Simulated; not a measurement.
# NaB: the cost of one run

Program: an electronic-structure code. Level of theory: DFT PBE, scalar-relativistic, plane waves, PAW. These are calculated values, not measurements.

## (1) Starting point

Symmetry: C2/c, No. 15, monoclinic system. Conventional cell: a = 5.161 Å, b = 3.771 Å, c = 5.651 Å, α = 90.00°, β = 99.54°, γ = 90.00°. Na (site symmetry -1) has 4 B at 2.15 to 2.16 Å as nearest neighbours. B (site symmetry 2) is surrounded by 4 Na at 2.15 to 2.16 Å.

Structure file:

```
Na B
1.0
     2.58032   -1.88556    0.00000
     2.58032    1.88556    0.00000
    -0.93659    0.00000    5.57292
Na B
2 2
Direct
  0.00000 0.50000 0.00000
  0.50000 0.00000 0.50000
  0.58160 0.41840 0.25000
  0.41840 0.58160 0.75000
```

This is candidate A: tenorite type (C2/c, No. 15).

(A quick probe on a coarse mesh, which set the mesh and smearing, is not shown.)

## (3) Coarse relaxation (candidate A)

Input file input.yaml:

```yaml
crystal:
  lattice:
    - [2.5803240628, -1.8855642201, 0.0]
    - [2.5803240628, 1.8855642201, 0.0]
    - [-0.9365898171, 0.0, 5.5729204124]
  atoms:
    - { symbol: Na, position: [0.0, 0.5, 0.0] }
    - { symbol: Na, position: [0.5, 0.0, 0.5] }
    - { symbol: B, position: [0.5816, 0.4184, 0.25] }
    - { symbol: B, position: [0.4184, 0.5816, 0.75] }
basis:
  ecutwfc: 420
kpoints:
  mp_grid: { grid: [6, 6, 4] }
hamiltonian:
  xc: pbe
scf:
  occupations: { method: gaussian, width: 0.1 }
  lower_state_search: "off"
output:
  forces: true
  stress: true
  eigenvalues: true
relax:
  adjacent_minimum: "off"
  f_tol: 0.04
  max_steps: 70
  cell: { stress_tol: 0.4 }
```

Run with:

```console
$ dft run input.yaml --threads 1 --pin off --max-ram 2560MiB --backend cpu --events-out ev --progress --plain --runs-dir out
```

**Question.** How long does this run take on 1 thread of Arm Neoverse V1, shared host, and how much memory does it need?

About 84 s, with a peak of 0.35 GiB.
